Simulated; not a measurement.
# WBrF4: from a guess to a relaxed structure, part 4 of 4

Where does this trial cell of WBrF4 go when cell and atoms are let free?

DFT PBE, scalar-relativistic, plane waves, PAW. The steps go on from the part before.

## (5) A run with other settings

File input.yaml:

```yaml
crystal:
  lattice:
    - [0.0, 4.2825576038, 4.2825576038]
    - [4.2825576038, 0.0, 4.2825576038]
    - [4.2825576038, 4.2825576038, 0.0]
  atoms:
    - { symbol: W, position: [0.5, 0.5, 0.5], spin: 4.58 }
    - { symbol: Br, position: [0.0, 0.0, 0.0], spin: -0.53 }
    - { symbol: F, position: [0.8625208646, 0.8625208646, 0.4124374061], spin: -0.16 }
    - { symbol: F, position: [0.8625208646, 0.4124374061, 0.8625208646], spin: -0.16 }
    - { symbol: F, position: [0.4124374061, 0.8625208646, 0.8625208646], spin: -0.16 }
    - { symbol: F, position: [0.8625208646, 0.8625208646, 0.8625208646], spin: -0.16 }
basis:
  ecutwfc: 420
kpoints:
  mp_grid: { grid: [8, 8, 8] }
hamiltonian:
  xc: pbe
  hubbard: { sites: [{ species: Br, l: f, u_eff: 30.0 }] }
scf:
  occupations: { method: gaussian, width: 0.1 }
  max_iter: 80
output:
  forces: true
  eigenvalues: true
  stress: true
magnetization:
  spin_polarized: true
```

The run is started by

```console
$ dft run input.yaml --threads 1 --pin off --max-ram 2560MiB --backend cpu --events-out ev --progress --plain --runs-dir out
```

Output:

```text
Error: inconsistent input (hamiltonian.hubbard.sites[].l, hamiltonian.hubbard.sites[].shell): the file of Br doesn't list 4f, and it can't be added: PBE doesn't bind the shell 4f of the free atom, whose level lies at +1.13 eV. Type an atom or ion with it (hamiltonian.pseudopotentials.projection_atoms), take another file or name another shell
```

It took 0.21 s on 1 thread of AMD EPYC (Zen 3), shared host; peak memory 0.09 GiB.

## (6) Diagnosis

The program refused the input before any cycle. The line that matters: «inconsistent input (hamiltonian.hubbard.sites[].l, hamiltonian.hubbard.sites[].shell): the file of Br doesn't list 4f, and it can't be added: PBE doesn't bind the shell 4f of the free atom, whose level lies at +1.13 eV ...»

In the input, hamiltonian.hubbard.sites is [{species: Br, l: f, u_eff: 30.0}]. There is no such shell to put a U on.

Remedy: delete hamiltonian.hubbard.sites.

## (7) Results

What follows sums up all 4 parts. Changes of volume or cell count from the first structure of part 1.

```
                                                              quantity                                                                      value
                                symmetry at the end (tolerance 0.05 Å)                                                space group F-43m (No. 216)
                                                     conventional cell  a = 8.565 Å, b = 8.565 Å, c = 8.565 Å, α = 90.00°, β = 90.00°, γ = 90.00°
                                                                volume                                                              26.18 Å³/atom
energy over the elements (uncorrected; H, N, O, F and Cl as molecules)                                                              +0.87 eV/atom
                                                       gap on the mesh                                                               none (metal)
                                                          total moment                                                               3.49 μB/cell
```

The space group F-43m (No. 216) is kept, and the volume per atom grows by 41.6 % from the first guess. With a positive formation energy it can't be a ground state. No finished test with a distortion of lower symmetry is shown, so the end may be a saddle point. Spin-orbit coupling is left out for W. Other magnetic orders were not searched.
